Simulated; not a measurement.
# Ca2Zr2N: one candidate of a structure search, part 3 of 3

Where does this trial cell of Ca2Zr2N go when cell and atoms are let free?

DFT PBE, scalar-relativistic, plane waves, PAW. The steps go on from the part before.

**7. A run with other settings**

The input, input.yaml:

```yaml
crystal:
  lattice:
    - [3.3820722671, 0.0, 0.0]
    - [0.0, 3.3820722671, 0.0]
    - [0.0, 0.0, 8.7969530366]
  atoms:
    - { symbol: Ca, position: [0.0, 0.5, 0.5] }
    - { symbol: Ca, position: [0.5, 0.0, 0.5] }
    - { symbol: Zr, position: [0.5, 0.5, 0.153366034] }
    - { symbol: Zr, position: [0.5, 0.5, 0.846633966] }
    - { symbol: "N", position: [0.0, 0.0, 0.0] }
  symmetry: { detect: false }
basis:
  ecutwfc: 420
kpoints:
  mp_grid: { grid: [12, 12, 4] }
hamiltonian:
  xc: revpbe
scf:
  occupations: { method: gaussian, width: 0.1 }
output:
  forces: true
  eigenvalues: true
  stress: true
relax:
  adjacent_minimum: "off"
  f_tol: 0.01
  max_steps: 80
  cell: { stress_tol: 0.05 }
```

Run with:

```bash
> dft run input.yaml --threads 1 --pin off --max-ram 2560MiB --backend cpu --events-out ev --progress --plain --runs-dir out
```

Log:

```text
Warning: RAYON_NUM_THREADS=1 ignored (pool sized by the plan → 1); use --threads N
the start keeps a symmetry that the run doesn't impose, so 5 atoms are moved at random by 1.00e-2 Å, to let the relaxation leave a saddle point. relax.escape_saddle: false keeps them in place
Engine: dft, aarch64-unknown-linux-gnu
Pseudopotentials: kind: paw
Pseudopotential: Ca, paw, valence charge 10, recommended cutoff 420 eV (normal), Ca.paw
Pseudopotential: Zr, paw, valence charge 12, recommended cutoff 420 eV (normal), Zr.paw
Pseudopotential: N, paw, valence charge 5, recommended cutoff 420 eV (normal), N.paw
Functional definition: revPBE
  parameter kappa = 1.245
  parameter beta = 0.06672455060314922
  exchange = pbe_x(kappa = kappa, mu = beta*pi^2/3)
  correlation = pbe_c(beta = beta)
Crystal: 5 atoms, lattice volume = 100.623 Å³
Basis set: ecut = 420 eV, 1965 PW (Γ), exchange–correlation on 48×48×120 points (8 copies of the dense FFT grid, shifted against one another)
Bands: 30, of which v1, the nominal top of the filled ones, is band 25 counted from 1 (24 counted from 0)
Symmetry: 1 space group operations
k-points: 292 of 576 (time reversal used)
Non-local potential: Ca, projectors of the file, l = 0: 3, l = 1: 2, l = 2: 2
Non-local potential: Zr, projectors of the file, l = 0: 3, l = 1: 2, l = 2: 2, l = 3: 2
Non-local potential: N, projectors of the file, l = 0: 2, l = 1: 2, l = 2: 1
PAW form: soft (Blöchl's): semilocal exchange-correlation on the pseudo side does not see the compensation charge
PAW frozen core: Ca, regenerated for the run's functional, and the local potential with it (the file was generated under x = pbe(κ = 0.804, μ = 0.2195149727645171), c = pbe(β = 0.06672455060314922))
PAW frozen core: Zr, regenerated for the run's functional, and the local potential with it (the file was generated under x = pbe(κ = 0.804, μ = 0.2195149727645171), c = pbe(β = 0.06672455060314922))
PAW frozen core: N, regenerated for the run's functional, and the local potential with it (the file was generated under x = pbe(κ = 0.804, μ = 0.2195149727645171), c = pbe(β = 0.06672455060314922))
PAW one-centre angular grid: Ca, 110 points (default); XC on 64 Gauss nodes
PAW one-centre angular grid: Zr, 590 points (default); XC on 64 Gauss nodes
PAW one-centre angular grid: N, 110 points (default); XC on 64 Gauss nodes
Initial density: superposition of atomic densities (neutral atoms: chi_scale 0, normalization atom), corrected by the library's trained network
Initial wavefunctions: pseudopotential atomic-orbital guess
Functional: x = revpbe(κ = 1.245, μ = 0.2195149727645171), c = pbe(β = 0.06672455060314922)
SCF iter   1: F=—  HF=-12395.623791 eV  |F-HF|=—  |Δ(HF+E_count)|=         —  Δρ=1.47e-2  dr2=1.33e0  ethr=1.77e-3  ⟨swp⟩=8.5  Hψ=47670  notcnv=0
preconditioner: auto → Kerker (q_TF=auto, 2.420 Å⁻¹)  [metal: Δε(μ)=0.007 eV  Ē_g=4.250 eV  σ=0.100 eV  W_gap=0.04  n_scr=26 (ndim 8)  ℏωp=15.3 eV  f_vac=0.000  D(μ)=5.82/eV (n_scr^D=56)]
SCF iter   2: F=—  HF=-12395.549096 eV  |F-HF|=—  |Δ(HF+E_count)|=   7.47e-2  Δρ=8.88e-3  dr2=3.68e-1  ethr=1.77e-3  ⟨swp⟩=1.0  Hψ=11100  notcnv=0
SCF iter   3: F=—  HF=-12395.505629 eV  |F-HF|=—  |Δ(HF+E_count)|=   4.35e-2  Δρ=3.34e-3  dr2=9.40e-2  ethr=7.51e-4  ⟨swp⟩=2.1  Hψ=11255  notcnv=0  defer=13
SCF iter   4: F=—  HF=-12395.499727 eV  |F-HF|=—  |Δ(HF+E_count)|=   5.90e-3  Δρ=1.40e-3  dr2=4.00e-3  ethr=1.92e-4  ⟨swp⟩=1.5  Hψ=8904  notcnv=0  defer=15
SCF iter   5: F=—  HF=-12395.499317 eV  |F-HF|=—  |Δ(HF+E_count)|=   4.10e-4  Δρ=5.97e-4  dr2=6.52e-4  ethr=8.15e-6  ⟨swp⟩=1.9  Hψ=10869  notcnv=0  defer=61
SCF iter   6: F=—  HF=-12395.499258 eV  |F-HF|=—  |Δ(HF+E_count)|=   5.85e-5  Δρ=1.92e-4  dr2=9.21e-5  ethr=1.33e-6  ⟨swp⟩=2.0  Hψ=10532  notcnv=0  defer=61
SCF iter   7: F=—  HF=-12395.499102 eV  |F-HF|=—  |Δ(HF+E_count)|=   1.56e-4  Δρ=4.43e-5  dr2=3.67e-6  ethr=1.88e-7  ⟨swp⟩=2.0  Hψ=10516  notcnv=0  defer=105
SCF iter   8: F=—  HF=-12395.499102 eV  |F-HF|=—  |Δ(HF+E_count)|=   1.77e-7  Δρ=1.06e-5  dr2=3.71e-7  ethr=7.49e-9  ⟨swp⟩=2.3  Hψ=12783  notcnv=0  defer=105
SCF iter   9: F=-12395.499102 eV  HF=-12395.499102 eV  |F-HF|=3.56e-8  |Δ(HF+E_count)|=  1.27e-10  Δρ=3.09e-6  dr2=4.43e-8  ethr=2.04e-10  ⟨swp⟩=6.6  Hψ=31995  notcnv=0
SCF 1 converged in 9 iterations: F = -12395.499102 eV  dr2 = 4.43e-8
relax step   1: F+E_penalty+E_count = -12395.49910233 eV  Δ(F+E_penalty+E_count) = +0.000e0 eV  max|allowed force component| = 1.882e-1 eV/Å  Δτ_max = 0.0000 Å  P = +2.365 GPa  Ω = 100.623 Å³  (9 SCF iters, dr2 threshold 1.00e-7 eV, accepted)
Crystal: 5 atoms, lattice volume = 105.950 Å³
Basis set: ecut = 420 eV, 2067 PW (Γ), exchange–correlation on 48×48×120 points (8 copies of the dense FFT grid, shifted against one another)
Initial density: handed on by an earlier stage of this run
Initial wavefunctions: those handed on with the density
SCF iter   1: F=—  HF=-12396.136411 eV  |F-HF|=—  |Δ(HF+E_count)|=         —  Δρ=3.59e-2  dr2=1.41e1  ethr=3.10e-3  ⟨swp⟩=8.8  Hψ=47173  notcnv=0
preconditioner: auto → Kerker (q_TF=auto, 2.399 Å⁻¹)  [metal: Δε(μ)=0.021 eV  Ē_g=4.377 eV  σ=0.100 eV  W_gap=0.12  n_scr=26 (ndim 8)  ℏωp=14.9 eV  f_vac=0.000  D(μ)=5.50/eV (n_scr^D=56)]
SCF iter   2: F=—  HF=-12395.468113 eV  |F-HF|=—  |Δ(HF+E_count)|=   6.68e-1  Δρ=1.42e-2  dr2=2.04e0  ethr=3.10e-3  ⟨swp⟩=2.0  Hψ=13101  notcnv=0  defer=108
SCF iter   3: F=—  HF=-12395.318692 eV  |F-HF|=—  |Δ(HF+E_count)|=   1.49e-1  Δρ=5.59e-3  dr2=1.50e-1  ethr=3.10e-3  ⟨swp⟩=2.0  Hψ=10035  notcnv=0  defer=108
SCF iter   4: F=—  HF=-12395.294817 eV  |F-HF|=—  |Δ(HF+E_count)|=   2.39e-2  Δρ=1.88e-3  dr2=1.51e-2  ethr=3.06e-4  ⟨swp⟩=2.1  Hψ=11424  notcnv=0  defer=99
SCF iter   5: F=—  HF=-12395.292622 eV  |F-HF|=—  |Δ(HF+E_count)|=   2.20e-3  Δρ=9.77e-4  dr2=1.69e-3  ethr=3.08e-5  ⟨swp⟩=2.0  Hψ=11061  notcnv=0  defer=99
SCF iter   6: F=—  HF=-12395.292523 eV  |F-HF|=—  |Δ(HF+E_count)|=   9.88e-5  Δρ=4.63e-4  dr2=3.91e-4  ethr=3.45e-6  ⟨swp⟩=2.0  Hψ=11116  notcnv=0  defer=97
SCF iter   7: F=—  HF=-12395.292483 eV  |F-HF|=—  |Δ(HF+E_count)|=   3.99e-5  Δρ=9.44e-5  dr2=2.33e-5  ethr=7.98e-7  ⟨swp⟩=2.0  Hψ=10708  notcnv=0  defer=97
SCF iter   8: F=—  HF=-12395.292483 eV  |F-HF|=—  |Δ(HF+E_count)|=   2.48e-7  Δρ=3.50e-5  dr2=7.16e-6  ethr=4.76e-8  ⟨swp⟩=2.0  Hψ=10752  notcnv=0  defer=97
SCF iter   9: F=-12395.292482 eV  HF=-12395.292482 eV  |F-HF|=2.56e-7  |Δ(HF+E_count)|=   2.15e-7  Δρ=1.01e-5  dr2=3.50e-7  ethr=1.02e-9  ⟨swp⟩=5.6  Hψ=37281  notcnv=0
SCF 2 converged in 9 iterations: F = -12395.292482 eV  dr2 = 3.50e-7
relax step   2: F+E_penalty+E_count = -12395.29248212 eV  Δ(F+E_penalty+E_count) = +2.066e-1 eV  max|allowed force component| = 8.417e-1 eV/Å  Δτ_max = 0.1991 Å  P = +0.174 GPa  Ω = 105.950 Å³  energy of the carried Pulay correction = -2.948e-3 eV  (9 SCF iters, dr2 threshold 5.00e-7 eV, rejected (line search))
Crystal: 5 atoms, lattice volume = 107.595 Å³
Basis set: ecut = 420 eV, 2091 PW (Γ), exchange–correlation on 48×48×120 points (8 copies of the dense FFT grid, shifted against one another)
SCF iter   1: F=—  HF=-12396.180769 eV  |F-HF|=—  |Δ(HF+E_count)|=         —  Δρ=3.27e-2  dr2=1.16e1  ethr=3.10e-3  ⟨swp⟩=8.8  Hψ=44171  notcnv=0
preconditioner: auto → Kerker (q_TF=auto, 2.393 Å⁻¹)  [metal: Δε(μ)=0.007 eV  Ē_g=4.189 eV  σ=0.100 eV  W_gap=0.04  n_scr=26 (ndim 8)  ℏωp=14.8 eV  f_vac=0.000  D(μ)=5.12/eV (n_scr^D=56)]
SCF iter   2: F=—  HF=-12395.681913 eV  |F-HF|=—  |Δ(HF+E_count)|=   4.99e-1  Δρ=1.33e-2  dr2=1.84e0  ethr=3.10e-3  ⟨swp⟩=2.0  Hψ=12074  notcnv=0  defer=88
SCF iter   3: F=—  HF=-12395.545125 eV  |F-HF|=—  |Δ(HF+E_count)|=   1.37e-1  Δρ=5.76e-3  dr2=1.40e-1  ethr=3.10e-3  ⟨swp⟩=2.0  Hψ=10276  notcnv=0  defer=88
SCF iter   4: F=—  HF=-12395.526297 eV  |F-HF|=—  |Δ(HF+E_count)|=   1.88e-2  Δρ=2.30e-3  dr2=2.98e-2  ethr=2.85e-4  ⟨swp⟩=1.9  Hψ=10217  notcnv=0  defer=95
SCF iter   5: F=—  HF=-12395.521382 eV  |F-HF|=—  |Δ(HF+E_count)|=   4.91e-3  Δρ=6.66e-4  dr2=7.90e-4  ethr=6.08e-5  ⟨swp⟩=2.0  Hψ=10387  notcnv=0  defer=95
SCF iter   6: F=—  HF=-12395.521365 eV  |F-HF|=—  |Δ(HF+E_count)|=   1.77e-5  Δρ=4.03e-4  dr2=2.90e-4  ethr=1.61e-6  ⟨swp⟩=2.1  Hψ=11996  notcnv=0  defer=95
SCF iter   7: F=—  HF=-12395.521326 eV  |F-HF|=—  |Δ(HF+E_count)|=   3.87e-5  Δρ=1.34e-4  dr2=3.12e-5  ethr=5.91e-7  ⟨swp⟩=2.0  Hψ=10989  notcnv=0  defer=95
SCF iter   8: F=—  HF=-12395.521361 eV  |F-HF|=—  |Δ(HF+E_count)|=   3.54e-5  Δρ=3.59e-5  dr2=3.32e-6  ethr=6.36e-8  ⟨swp⟩=2.0  Hψ=11236  notcnv=0  defer=95
SCF iter   9: F=—  HF=-12395.521361 eV  |F-HF|=—  |Δ(HF+E_count)|=   2.08e-7  Δρ=9.97e-6  dr2=2.59e-7  ethr=6.78e-9  ⟨swp⟩=2.2  Hψ=10930  notcnv=0  defer=95
SCF iter  10: F=—  HF=-12395.521361 eV  |F-HF|=—  |Δ(HF+E_count)|=   4.56e-9  Δρ=3.05e-6  dr2=1.38e-8  ethr=5.28e-10  ⟨swp⟩=2.5  Hψ=11902  notcnv=0  defer=95
SCF iter  11: F=—  HF=-12395.521361 eV  |F-HF|=—  |Δ(HF+E_count)|=  4.82e-10  Δρ=1.03e-6  dr2=1.49e-9  ethr=2.81e-11  ⟨swp⟩=2.0  Hψ=12241  notcnv=0  defer=95
SCF iter  12: F=—  HF=-12395.521361 eV  |F-HF|=—  |Δ(HF+E_count)|=  2.84e-10  Δρ=2.79e-7  dr2=3.04e-10  ethr=3.04e-12  ⟨swp⟩=2.0  Hψ=10583  notcnv=0  defer=95
SCF iter  13: F=-12395.521361 eV  HF=-12395.521361 eV  |F-HF|=1.09e-11  |Δ(HF+E_count)|=  7.28e-12  Δρ=8.44e-8  dr2=2.02e-11  ethr=1.00e-12  ⟨swp⟩=5.2  Hψ=35628  notcnv=0
SCF 3 converged in 13 iterations: F = -12395.521361 eV  dr2 = 2.02e-11
relax step   3: F+E_penalty+E_count = -12395.52136107 eV  Δ(F+E_penalty+E_count) = -2.226e-2 eV  max|allowed force component| = 1.382e-1 eV/Å  Δτ_max = 0.0653 Å  P = -1.064 GPa  Ω = 107.595 Å³  energy of the carried Pulay correction = -3.829e-3 eV  (13 SCF iters, accepted)
Crystal: 5 atoms, lattice volume = 106.198 Å³
Basis set: ecut = 420 eV, 2061 PW (Γ), exchange–correlation on 48×48×120 points (8 copies of the dense FFT grid, shifted against one another)
iter 1 solved again at ethr=1.21e-3 eV; its pass at ethr=3.10e-3 eV (dr2=5.94e-1 eV) is discarded
SCF iter   1: F=—  HF=-12395.598964 eV  |F-HF|=—  |Δ(HF+E_count)|=         —  Δρ=1.08e-2  dr2=6.29e-1  ethr=1.21e-3  ⟨swp⟩=1.0  Hψ=50384  notcnv=0
preconditioner: auto → Kerker (q_TF=auto, 2.398 Å⁻¹)  [metal: Δε(μ)=0.001 eV  Ē_g=4.095 eV  σ=0.100 eV  W_gap=0.01  n_scr=26 (ndim 8)  ℏωp=14.9 eV  f_vac=0.000  D(μ)=6.68/eV (n_scr^D=72)]
SCF iter   2: F=—  HF=-12395.576241 eV  |F-HF|=—  |Δ(HF+E_count)|=   2.27e-2  Δρ=5.01e-3  dr2=5.71e-2  ethr=1.21e-3  ⟨swp⟩=1.4  Hψ=9022  notcnv=0
SCF iter   3: F=—  HF=-12395.574271 eV  |F-HF|=—  |Δ(HF+E_count)|=   1.97e-3  Δρ=1.95e-3  dr2=1.19e-2  ethr=1.17e-4  ⟨swp⟩=1.0  Hψ=8836  notcnv=0
SCF iter   4: F=—  HF=-12395.573905 eV  |F-HF|=—  |Δ(HF+E_count)|=   3.66e-4  Δρ=5.09e-4  dr2=5.99e-4  ethr=2.43e-5  ⟨swp⟩=1.7  Hψ=9173  notcnv=0
SCF iter   5: F=—  HF=-12395.573849 eV  |F-HF|=—  |Δ(HF+E_count)|=   5.61e-5  Δρ=2.04e-4  dr2=5.81e-5  ethr=1.22e-6  ⟨swp⟩=2.0  Hψ=10916  notcnv=0
SCF iter   6: F=—  HF=-12395.573717 eV  |F-HF|=—  |Δ(HF+E_count)|=   1.32e-4  Δρ=1.21e-4  dr2=2.51e-5  ethr=1.19e-7  ⟨swp⟩=2.0  Hψ=11265  notcnv=0
SCF iter   7: F=—  HF=-12395.573714 eV  |F-HF|=—  |Δ(HF+E_count)|=   2.71e-6  Δρ=2.37e-5  dr2=1.24e-6  ethr=5.12e-8  ⟨swp⟩=2.0  Hψ=10818  notcnv=0
SCF iter   8: F=-12395.573715 eV  HF=-12395.573715 eV  |F-HF|=1.48e-8  |Δ(HF+E_count)|=   9.49e-8  Δρ=4.87e-6  dr2=4.33e-8  ethr=1.02e-9  ⟨swp⟩=5.7  Hψ=33416  notcnv=0
SCF 4 converged in 8 iterations: F = -12395.573715 eV  dr2 = 4.33e-8
relax step   4: F+E_penalty+E_count = -12395.57371457 eV  Δ(F+E_penalty+E_count) = -5.235e-2 eV  max|allowed force component| = 2.546e-1 eV/Å  Δτ_max = 0.1000 Å  P = -0.413 GPa  Ω = 106.198 Å³  energy of the carried Pulay correction = -3.082e-3 eV  (8 SCF iters, dr2 threshold 5.00e-7 eV, accepted)
Step cancelled. What follows is not a result of the run: it is the report of the last solve that finished, which converged after 8 SCF iterations.
Free energy (F): -12395.573715 eV
Harris-Foulkes:  -12395.573715 eV  (|F-HF|=1.48e-8)
Internal energy: -12395.542306 eV  (E = F + TS)
E sigma→0 (E₀):  -12395.558010 eV
Entropy (-TS):   -0.031408 eV (-6.282 meV/atom)
Fermi energy:    10.923877 eV
--- Per-component energies (eV) ---
  E_band       = -478.743285
  E_kinetic    = 1353.610024
  E_local      = -3069.317855  (includes V_loc(G=0)·N_el)
  E_nonlocal   = 333.469205
  E_hartree    = 1004.392292
  E_xc         = -657.852897
  E_vxc        = -799.298979  (∫ρ·V_xc dr)
  E_paw        = -7767.104556  (= ΣΔE_a)
  E_vpaw       = -305.987852  (= ΣTr[D̂ρ^β])
  E_aug_tail   = 0.000116  (compensation charges beyond the density's cutoff)
  E_ewald      = -3592.538206
  E_core_change = -0.200428  (= ΣΔE_core)
  E_smearing   = -0.031408  (= −TS)
  E_closure    = -0.000000  (closes the sum)
  Σ components = -12395.573715   (vs F -12395.573715, Δ=0.00e0)
--- Forces (eV/Å), atoms counted from 1 ---
  atom   1  Ca    -0.00989409    -0.25462024    -0.06901708
  atom   2  Ca     0.04638507     0.03324559    -0.01728512
  atom   3  Zr    -0.16779501     0.12894562    -0.02614474
  atom   4  Zr     0.07581107     0.09590868     0.09367204
  atom   5  N      0.05548445    -0.00345115     0.01871617
  max |Σ_I F_I| component: 5.87e-5 eV/Å
--- Stress (GPa, compression-positive) ---
       -0.027291      -0.022373      -0.365427
       -0.022373       0.122305       0.086107
       -0.365427       0.086107      -1.592286
  P = ⅓ Tr σ = -0.4991 GPa (-4.991 kbar)
--- Band table (eV; the first three rows and the last of 292) ---
  k-point 0: bands = ["-38.6923", "-38.5605", "-30.9619", "-29.4754", "-17.0539", "-16.5697", "-16.5653", "-16.4589", "-16.4551", "-16.1294", "-12.8174", "-12.8147", "-11.5410", "-10.4328", "-9.9568", "-9.9543", "-2.3727", "6.8631", "7.3972", "7.9941", "8.9280", "8.9362", "9.7184", "10.0128", "10.4834", "10.5573", "10.6851", "10.9446", "12.3503", "12.4154"]
  k-point 1: bands = ["-38.6923", "-38.5605", "-30.9619", "-29.4754", "-17.0552", "-16.5697", "-16.5653", "-16.4589", "-16.4552", "-16.1275", "-12.8174", "-12.8147", "-11.5420", "-10.4328", "-9.9568", "-9.9543", "-2.3721", "6.6818", "7.7530", "8.0785", "8.9252", "8.9318", "9.6480", "9.7280", "10.0905", "10.5393", "10.9444", "10.9808", "12.2768", "12.3636"]
  k-point 2: bands = ["-38.6923", "-38.5605", "-30.9619", "-29.4754", "-17.0565", "-16.5697", "-16.5652", "-16.4589", "-16.4552", "-16.1256", "-12.8174", "-12.8147", "-11.5430", "-10.4328", "-9.9568", "-9.9543", "-2.3714", "6.5747", "7.9430", "8.5448", "8.8993", "8.9228", "8.9370", "9.7380", "10.0210", "10.5219", "10.9444", "11.0549", "12.2224", "12.3215"]
  k-point 291: bands = ["-38.6572", "-38.5273", "-30.1972", "-30.1863", "-16.9900", "-16.7832", "-16.7793", "-16.6555", "-16.6522", "-16.0891", "-13.5456", "-13.5154", "-10.9401", "-10.9356", "-9.5965", "-9.5660", "-1.8801", "6.9810", "6.9815", "7.7935", "9.0486", "9.8333", "11.3093", "11.3226", "11.6116", "11.7874", "12.1977", "12.3317", "12.5000", "12.5560"]
End of that report.
Error: SIGTERM received: cancelled by the caller after 4 completed ionic steps
```

Run time: 6.8 min. Hardware: 1 thread of Arm Neoverse V1, shared host.

**8. Why it ended so**

The run was stopped at its time limit, after 4 ionic steps. What it printed up to there is unfinished.

The size of the job: 5 atoms, 30 bands, 4 geometry steps done, 39 SCF cycles over all loops.

Fix: allow more time or more cores.

**9. What came out**

What follows sums up all 3 parts. Changes of volume or cell count from the first structure of part 1.

```
                                                              quantity                                                                      value
                                symmetry at the end (tolerance 0.05 Å)                                               space group P4/mmm (No. 123)
                                                     conventional cell  a = 3.399 Å, b = 3.399 Å, c = 8.795 Å, α = 90.00°, β = 90.00°, γ = 90.00°
                                                                volume                                                              20.33 Å³/atom
energy over the elements (uncorrected; H, N, O, F and Cl as molecules)                                                              +1.33 eV/atom
                                                       gap on the mesh                                                               none (metal)
```

**Reading.** The space group P4/mmm (No. 123) is kept, and the volume per atom grows by 0.5 % from the first guess. With a positive formation energy it can't be a ground state. No finished test with a distortion of lower symmetry is shown, so the end may be a saddle point. A spin-polarised run here lost its starting moments, which speaks against magnetism, though one start doesn't rule it out. Other magnetic orders were not searched.
